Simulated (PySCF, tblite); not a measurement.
# C₆H₁₆AsB: geometry, infrared bands and NMR shifts

What infrared bands and NMR shifts should C₆H₁₆AsB (`C=C[BH2-][AsH2+]CC(C)C`) show?

Programs: tblite 0.8.0 and PySCF 2.14.0, with density-fitted response routines of our own. Each step states its level of theory. These are calculated values for one molecule in the gas phase, unless marked as measured. Atoms are numbered from 0 throughout.

## Step 1: Starting geometry

24 atoms, charge 0, multiplicity 1; geometry from: force field or distance geometry start.

Bonds of the start (Å): C0–C1 1.32, C1–B2 1.59, B2–As3 2.02, As3–C4 1.96, C4–C5 1.50, C5–C6 1.54, C5–C7 1.51, C0–H8 1.09, C0–H9 1.10, C1–H10 1.10, B2–H11 1.20, B2–H12 1.19, As3–H13 1.59, As3–H14 1.57, C4–H15 1.13, C4–H16 1.11, C5–H17 1.12, C6–H18 1.10, C6–H19 1.13, C6–H20 1.10, C7–H21 1.11, C7–H22 1.11, C7–H23 1.11.

## Step 2: Optimising the geometry with GFN2-xTB

The job: settings as JSON, then the geometry in Å.

```
{"job": {"kind": "relax", "xc": "GFN2-xTB", "basis": "xTB"}, "charge": 0, "multiplicity": 1}
C     -3.807200     0.669100    -0.486100
C     -3.238300    -0.435500    -0.932300
B     -2.026900    -1.140700    -0.182000
As    -0.867300     0.123300     0.883300
C      0.634300     0.868900    -0.141100
C      1.964200     0.303200     0.259500
C      3.124700     0.900000    -0.555100
C      2.072000    -1.189200     0.069500
H     -3.498400     1.184300     0.426500
H     -4.644400     1.047400    -1.094900
H     -3.601400    -0.914000    -1.854300
H     -2.537600    -1.926100     0.575000
H     -1.419200    -1.761300    -0.994400
H     -0.218700    -0.757900     2.039200
H     -1.764500     1.264400     1.486700
H      0.645500     1.965200     0.113200
H      0.462400     0.808200    -1.236800
H      2.168300     0.604300     1.315600
H      3.959700     0.186200    -0.518700
H      3.454400     1.822200    -0.000800
H      2.760300     1.116500    -1.566600
H      1.328800    -1.590300    -0.657900
H      3.082700    -1.437400    -0.321100
H      1.955100    -1.691200     1.047800
```

Command:

```bash
$ OMP_NUM_THREADS=1 python probes_run.py task.json out
```

This one command runs all jobs of the session in turn.

The program printed:

```text
step      E/eV     max force
  0    -666.86527    1.785
  1    -667.14693    1.350
  2    -667.40512    1.133
  3    -667.59169    1.007
  4    -667.72543    0.910
  5    -667.79079    0.624
  6    -667.83361    0.372
  7    -667.86059    0.340
  8    -667.87939    0.357
  9    -667.89886    0.300
 10    -667.91565    0.240
 11    -667.93042    0.285
 12    -667.94256    0.318
 13    -667.95252    0.246
 14    -667.96003    0.180
 15    -667.96554    0.139
 16    -667.97016    0.205
 17    -667.97450    0.186
 18    -667.97827    0.131
 19    -667.98142    0.126
 20    -667.98438    0.168
 21    -667.98737    0.195
 22    -667.99029    0.136
 23    -667.99341    0.150
 24    -667.99753    0.165
 25    -668.00356    0.272
 26    -668.01164    0.323
 27    -668.02148    0.239
 28    -668.03394    0.312
 29    -668.04889    0.351
 30    -668.06432    0.444
 31    -668.07725    0.380
 32    -668.08146    0.265
 33    -668.08540    0.369
 34    -668.09386    0.175
 35    -668.09762    0.113
 36    -668.10439    0.085
 37    -668.10552    0.091
 38    -668.10723    0.086
 39    -668.10884    0.069
 40    -668.11053    0.067
 41    -668.11157    0.086
 42    -668.11241    0.095
 43    -668.11328    0.086
 44    -668.11430    0.071
 45    -668.11536    0.059
 46    -668.11637    0.066
 47    -668.11737    0.080
 48    -668.11859    0.079
 49    -668.12008    0.069
 50    -668.12153    0.079
 51    -668.12267    0.088
 52    -668.12373    0.078
 53    -668.12486    0.070
 54    -668.12602    0.086
 55    -668.12714    0.084
 56    -668.12816    0.068
 57    -668.12938    0.077
 58    -668.13103    0.119
 59    -668.13300    0.128
 60    -668.13496    0.135
 61    -668.13665    0.086
 62    -668.13808    0.085
 63    -668.13952    0.148
 64    -668.14101    0.140
 65    -668.14200    0.135
 66    -668.14313    0.069
 67    -668.14384    0.058
 68    -668.14441    0.065
 69    -668.14490    0.066
 70    -668.14542    0.047
 71    -668.14605    0.051
 72    -668.14685    0.078
 73    -668.14786    0.086
 74    -668.14905    0.073
 75    -668.15018    0.083
 76    -668.15113    0.070
 77    -668.15203    0.072
 78    -668.15315    0.088
 79    -668.15473    0.110
 80    -668.15634    0.132
 81    -668.15821    0.110
 82    -668.15958    0.072
 83    -668.16122    0.112
 84    -668.16281    0.132
 85    -668.16567    0.141
 86    -668.16825    0.126
 87    -668.17077    0.143
 88    -668.17329    0.125
 89    -668.17659    0.184
 90    -668.17863    0.252
 91    -668.18102    0.192
 92    -668.18372    0.072
 93    -668.18485    0.058
 94    -668.18639    0.077
 95    -668.18728    0.089
 96    -668.18844    0.062
 97    -668.18928    0.056
 98    -668.19012    0.063
 99    -668.19099    0.085
100    -668.19188    0.087
101    -668.19269    0.056
102    -668.19349    0.050
103    -668.19434    0.054
104    -668.19513    0.061
105    -668.19583    0.085
106    -668.19640    0.059
107    -668.19703    0.045
108    -668.19781    0.063
109    -668.19857    0.070
110    -668.19931    0.060
111    -668.20007    0.061
112    -668.20095    0.052
113    -668.20200    0.083
114    -668.20286    0.073
115    -668.20338    0.047
116    -668.20372    0.038
117    -668.20404    0.046
118    -668.20445    0.055
119    -668.20484    0.047
120    -668.20510    0.036
121    -668.20524    0.026
122    -668.20535    0.027
123    -668.20546    0.024
124    -668.20556    0.025
125    -668.20564    0.020
126    -668.20571    0.019
127    -668.20578    0.016
128    -668.20585    0.025
129    -668.20591    0.026
130    -668.20595    0.017
131    -668.20598    0.012
132    -668.20601    0.012
133    -668.20604    0.013
134    -668.20608    0.015
135    -668.20611    0.015
136    -668.20615    0.014
137    -668.20619    0.013
138    -668.20623    0.014
139    -668.20628    0.016
140    -668.20635    0.019
141    -668.20645    0.020
142    -668.20656    0.023
143    -668.20669    0.022
144    -668.20684    0.028
145    -668.20702    0.031
146    -668.20722    0.026
147    -668.20741    0.027
148    -668.20758    0.031
149    -668.20772    0.031
150    -668.20785    0.028
151    -668.20795    0.021
152    -668.20803    0.019
153    -668.20809    0.017
154    -668.20814    0.014
155    -668.20819    0.018
156    -668.20825    0.019
157    -668.20833    0.028
158    -668.20844    0.033
159    -668.20856    0.033
160    -668.20866    0.020
161    -668.20873    0.021
162    -668.20878    0.019
163    -668.20884    0.018
164    -668.20890    0.019
165    -668.20897    0.024
166    -668.20906    0.024
167    -668.20915    0.023
168    -668.20924    0.024
169    -668.20933    0.027
170    -668.20943    0.023
171    -668.20953    0.018
172    -668.20961    0.017
173    -668.20968    0.021
174    -668.20973    0.020
175    -668.20977    0.014
176    -668.20982    0.012
177    -668.20987    0.012
178    -668.20991    0.013
179    -668.20994    0.012
180    -668.20998    0.015
181    -668.21003    0.015
182    -668.21007    0.014
183    -668.21010    0.009
```

Along the way: (not every step is listed)

| step | energy from step 0 (eV) | largest force (eV/Å) |
| --- | --- | --- |
| 0 | 0.0000 | 1.7851 |
| 1 | -0.2817 | 1.3500 |
| 2 | -0.5399 | 1.1330 |
| 3 | -0.7264 | 1.0072 |
| 4 | -0.8602 | 0.9104 |
| 5 | -0.9255 | 0.6240 |
| 6 | -0.9683 | 0.3724 |
| 7 | -0.9953 | 0.3404 |
| 8 | -1.0141 | 0.3572 |
| 25 | -1.1383 | 0.2723 |
| 42 | -1.2471 | 0.0948 |
| 59 | -1.2677 | 0.1283 |
| 76 | -1.2859 | 0.0696 |
| 93 | -1.3196 | 0.0583 |
| 110 | -1.3340 | 0.0603 |
| 127 | -1.3405 | 0.0159 |
| 144 | -1.3416 | 0.0276 |
| 161 | -1.3435 | 0.0209 |
| 178 | -1.3446 | 0.0132 |
| 179 | -1.3447 | 0.0122 |
| 180 | -1.3447 | 0.0148 |
| 181 | -1.3448 | 0.0152 |
| 182 | -1.3448 | 0.0144 |
| 183 | -1.3448 | 0.0088 |

Distances of close pairs at the start and the end, largest changes first:

| bond | before (Å) | after (Å) | change (Å) |
| --- | --- | --- | --- |
| As3–H13 | 1.592 | 1.489 | -0.103 |
| As3–H14 | 1.572 | 1.491 | -0.081 |
| B2–As3 | 2.019 | 2.099 | +0.080 |
| C6–H19 | 1.125 | 1.088 | -0.037 |
| C4–H15 | 1.125 | 1.095 | -0.031 |
| C4–C5 | 1.500 | 1.528 | +0.028 |
| C7–H21 | 1.115 | 1.089 | -0.026 |
| C7–H22 | 1.112 | 1.088 | -0.023 |

The end geometry stands in the next job.

## Step 3: Vibrational analysis with GFN2-xTB

The job: settings as JSON, then the geometry in Å.

```
{"job": {"kind": "ir", "xc": "GFN2-xTB", "basis": "xTB"}, "charge": 0, "multiplicity": 1}
C     -3.055339     0.758392    -0.987148
C     -3.033176    -0.560625    -0.870257
B     -2.207006    -1.425732     0.183165
As    -0.889876    -0.114851     1.160160
C      0.464270     0.881305     0.126229
C      1.862507     0.272810     0.224912
C      2.863320     1.119937    -0.559723
C      1.851970    -1.161683    -0.292797
H     -2.469893     1.396096    -0.321287
H     -3.652886     1.282179    -1.720030
H     -3.655794    -1.117229    -1.565549
H     -2.871681    -1.912164     1.046096
H     -1.457120    -2.213709    -0.317503
H     -0.024394    -0.653712     2.245531
H     -1.393813     0.979179     2.038124
H      0.477249     1.923726     0.459904
H      0.135171     0.871852    -0.918927
H      2.170015     0.261222     1.280121
H      3.862698     0.697639    -0.483474
H      2.892105     2.138385    -0.177341
H      2.585821     1.156132    -1.611315
H      1.548166    -1.182979    -1.338450
H      2.840676    -1.608498    -0.208817
H      1.145278    -1.767909     0.282862
```

The program printed:

```text
mode    cm-1     km/mol
  1      34.1      0.34
  2      42.6      0.35
  3      74.9      1.32
  4     100.3      0.75
  5     147.7      3.62
  6     153.7      3.08
  7     201.0      4.98
  8     211.7      0.21
  9     241.3      0.76
 10     258.4      3.20
 11     289.5      5.73
 12     323.1      2.64
 13     385.5      0.66
 14     430.8      2.53
 15     445.2      4.21
 16     513.7     18.35
 17     631.1     44.44
 18     647.3     38.66
 19     734.7     26.18
 20     751.9      7.92
 21     818.0    138.38
 22     820.6     18.50
 23     874.7      1.75
 24     880.8      6.74
 25     920.2     32.36
 26     948.9      8.04
 27     965.6    125.15
 28     981.4      8.56
 29     985.1      1.43
 30     999.3    148.70
 31    1036.8     14.11
 32    1044.6      3.36
 33    1061.4     32.62
 34    1126.3      4.96
 35    1173.1     36.71
 36    1178.8     12.61
 37    1207.2      3.80
 38    1225.7      0.60
 39    1276.4      0.94
 40    1316.8      4.52
 41    1327.3      6.70
 42    1404.3      7.88
 43    1414.2      2.03
 44    1420.0      2.85
 45    1444.4      0.74
 46    1474.7      2.64
 47    1488.3      2.27
 48    1501.7      2.32
 49    1503.1      4.94
 50    1675.4      3.99
 51    1980.5    588.93
 52    1997.7    429.66
 53    2367.7    162.75
 54    2413.0    174.20
 55    2883.7     45.90
 56    2910.1    166.33
 57    2912.0      6.45
 58    2925.8     26.12
 59    2944.7     52.27
 60    3005.2     79.63
 61    3018.4     15.58
 62    3027.0     23.69
 63    3030.0     32.79
 64    3031.6     52.47
 65    3038.5     40.44
 66    3056.7     93.42
```

The strongest bands and the atoms that carry them (share of the mass-weighted mode):

| cm⁻¹ | km/mol | atoms |
| --- | --- | --- |
| 818 | 138.4 | C4 22 %, H14 19 %, H15 18 %, H16 14 % |
| 966 | 125.2 | H12 23 %, H11 14 %, H9 12 %, B2 11 % |
| 999 | 148.7 | H13 33 %, H14 31 % |
| 1980 | 588.9 | H14 91 % |
| 1998 | 429.7 | H13 91 % |
| 2368 | 162.8 | H12 88 % |
| 2413 | 174.2 | H11 89 % |
| 2910 | 166.3 | H8 75 %, H16 12 % |

## Step 4: NMR shieldings: PBE0/pcSseg-1

Settings changed since step 3:

```diff
@@ -1,2 +1,2 @@
-{"job": {"kind": "ir", "xc": "GFN2-xTB", "basis": "xTB"}, "charge": 0, "multiplicity": 1}
+{"job": {"kind": "nmr", "xc": "PBE0", "basis": "pcSseg-1"}, "charge": 0, "multiplicity": 1}
 C     -3.055339     0.758392    -0.987148
```

With the program's defaults for keys left out, this is: GIAO PBE0/pcSseg-1 NMR shielding, non-relativistic, gas phase.

The program printed:

```text
coarse grid: 83144 points
cycle   1  E = -2497.9629501602  dE = -2.219e-01  |g| = 9.027e-01  |ddm| = 4.216e+00
cycle   2  E = -2497.9269432526  dE =  3.601e-02  |g| = 8.872e-01  |ddm| = 1.390e+00
cycle   3  E = -2498.0672133088  dE = -1.403e-01  |g| = 1.497e-01  |ddm| = 9.077e-01
cycle   4  E = -2498.0714431106  dE = -4.230e-03  |g| = 7.764e-02  |ddm| = 1.706e-01
cycle   5  E = -2498.0728870756  dE = -1.444e-03  |g| = 1.076e-02  |ddm| = 6.165e-02
cycle   6  E = -2498.0729177602  dE = -3.068e-05  |g| = 3.725e-03  |ddm| = 1.610e-02
cycle   7  E = -2498.0729214677  dE = -3.708e-06  |g| = 1.018e-03  |ddm| = 4.303e-03
final grid: 177488 points
cycle   8  E = -2498.0729316461  dE =  1.779e-08  |g| = 1.287e-03  |ddm| = 3.815e-03
cycle   9  E = -2498.0729313032  dE =  3.428e-07  |g| = 1.721e-03  |ddm| = 2.775e-03
cycle  10  E = -2498.0729320802  dE = -7.770e-07  |g| = 1.124e-04  |ddm| = 1.596e-03
cycle  11  E = -2498.0729320838  dE = -3.533e-09  |g| = 2.299e-05  |ddm| = 1.532e-04
cycle  12  E = -2498.0729320839  dE = -9.595e-11  |g| = 7.498e-06  |ddm| = 2.086e-05
converged SCF energy = -2498.0729320839

GIAO shielding tensors (ppm)
atom      isotropic    diamagn.    paramagn.     s11        s22        s33       span
  0 C       63.144     258.043    -194.900    -43.088     86.347    146.172    189.261
  1 C       28.873     257.180    -228.307   -101.117     11.128    176.608    277.725
  2 B      124.691     185.979     -61.288    102.048    128.395    143.630     41.582
  3 As    1526.937    2880.370   -1353.432   1355.970   1470.037   1754.806    398.836
  4 C      156.846     253.657     -96.811    133.596    153.057    183.884     50.288
  5 C      151.973     248.032     -96.059    137.835    154.339    163.744     25.909
  6 C      160.100     246.256     -86.156    143.225    148.746    188.330     45.105
  7 C      161.748     250.891     -89.143    149.185    153.687    182.373     33.189
  8 H       26.922      35.569      -8.647     23.328     25.295     32.144      8.816
  9 H       26.339      28.891      -2.551     23.743     25.088     30.187      6.444
 10 H       24.640      28.364      -3.724     22.840     24.643     26.436      3.595
 11 H       28.893      29.027      -0.134     24.850     27.639     34.188      9.338
 12 H       28.873      29.991      -1.119     24.626     28.487     33.505      8.879
 13 H       28.015      32.350      -4.335     20.527     24.645     38.875     18.348
 14 H       27.184      31.730      -4.547     20.419     21.791     39.341     18.921
 15 H       29.611      34.305      -4.693     22.769     30.015     36.050     13.282
 16 H       29.960      35.320      -5.360     24.277     31.473     34.128      9.851
 17 H       30.106      33.554      -3.448     25.743     29.804     34.771      9.028
 18 H       30.451      28.474       1.977     25.793     27.640     37.919     12.126
 19 H       30.482      29.372       1.110     25.831     28.250     37.365     11.534
 20 H       30.909      29.968       0.940     27.276     29.185     36.265      8.989
 21 H       30.974      32.617      -1.643     27.653     29.431     35.837      8.184
 22 H       30.553      30.946      -0.393     25.907     27.787     37.965     12.058
 23 H       30.262      33.018      -2.756     24.202     32.292     34.291     10.088
```

Run time: 58 s. Hardware: 1 thread of Arm Neoverse V2, shared host; peak memory 1.1 GiB.

The references, computed at this level on geometries of the same kind, shield at (ppm): 1H TMS 31.72, 13C TMS 186.9, 11B BF3·OEt2 100.1, 75As AsH3 1989. Their shielding less the atom's gives the shift. The references are single molecules in the gas phase. Shifts against hydride references such as AlH4− lie on their own scale. Atoms listed in one row are averaged.

| atoms | environment | σ (ppm) | δ (ppm) |
| --- | --- | --- | --- |
| C1 | alkene CH | 28.9 | 158.1 |
| C0 | terminal =CH2 carbon | 63.1 | 123.8 |
| C5 | sp3 CH | 152.0 | 35.0 |
| C4 | sp3 CH2 bonded to As | 156.8 | 30.1 |
| C6, C7 | methyl carbon | 160.9 | 26.0 |
| H10 | hydrogen on an alkene CH | 24.64 | 7.08 |
| H9 | hydrogen on a terminal =CH2 carbon | 26.34 | 5.38 |
| H8 | hydrogen on a terminal =CH2 carbon | 26.92 | 4.79 |
| H13, H14 | hydrogen on an arsenic bonded to C, B | 27.60 | 4.12 |
| H11, H12 | hydrogen on a boron bonded to C, As | 28.88 | 2.83 |
| H15, H16 | hydrogen on an sp3 CH2 bonded to As | 29.79 | 1.93 |
| H17 | hydrogen on an sp3 CH | 30.11 | 1.61 |
| H18, H19, H20, H21, H22, H23 | hydrogen on a methyl carbon | 30.60 | 1.11 |
| B2 | boron bonded to C, As, 2 H | 124.7 | -24.6 |
| As3 | arsenic bonded to C, B, 2 H | 1527 | 462 |

The run also stored atomic charges by several schemes (e):

| atoms | Mulliken | IAO | Hirshfeld | ESP fit |
| --- | --- | --- | --- | --- |
| C0 | -0.24 | -0.34 | -0.14 | -0.60 |
| C1 | -0.34 | -0.21 | -0.11 | -0.03 |
| B2 | 0.12 | -0.42 | -0.08 | -0.13 |
| As3 | -0.01 | 0.69 | 0.38 | 0.36 |
| C4 | -0.30 | -0.43 | -0.10 | -0.64 |
| C5 | -0.40 | -0.08 | -0.02 | 0.56 |
| C6, C7 | -0.21 | -0.42 | -0.12 | -0.59 |

Mayer bond orders: C0–C1 1.97, C1–B2 0.93, B2–As3 0.62, As3–C4 0.98, C4–C5 0.99, C5–C6 1.04, C5–C7 1.02.

## Step 5: Outcome

| quantity | value |
| --- | --- |
| strongest single infrared mode (GFN2-xTB) | 1980 cm⁻¹, 589 km/mol |
| zero-point energy (GFN2-xTB) | 123.9 kcal/mol |
| 13C shifts against TMS (PBE0/pcSseg-1, means over atoms taken as alike) | 158.1, 123.8, 35.0, 30.1, 26.0 ppm |
| 1H shifts against TMS (PBE0/pcSseg-1, means over atoms taken as alike) | 7.08, 5.38, 4.79, 4.12, 2.83, 1.93, 1.61, 1.11 ppm |
| 11B shifts against BF3·OEt2 (PBE0/pcSseg-1) | -24.6 ppm |
| 75As shifts against AsH3 (PBE0/pcSseg-1) | 462 ppm |

In words: The optimisation took 183 steps and gained 1.345 eV; among the close pairs (by a distance rule), As3–H13 changed most, from 1.592 to 1.489 Å. All 66 modes are real, so the xTB geometry is a minimum. The strongest single mode, at 1980 cm⁻¹, moves mainly H14. GFN2-xTB is a fitted tight-binding method: band positions and strengths are rough. Its intensities can rank the bands wrongly. The most deshielded carbon is C1 (alkene CH), at 158.1 ppm: as expected for a trigonal carbon in a double bond. The most deshielded hydrogen is H10 (hydrogen on an alkene CH), at 7.08 ppm: attached to an sp2 carbon and in the plane of the double bond. At PBE0/pcSseg-1: The largest span, 399 ppm, is at As3, where the paramagnetic term is -1353 ppm. Spin-orbit coupling is left out, which matters for shieldings and couplings at and beside the heavy atoms.
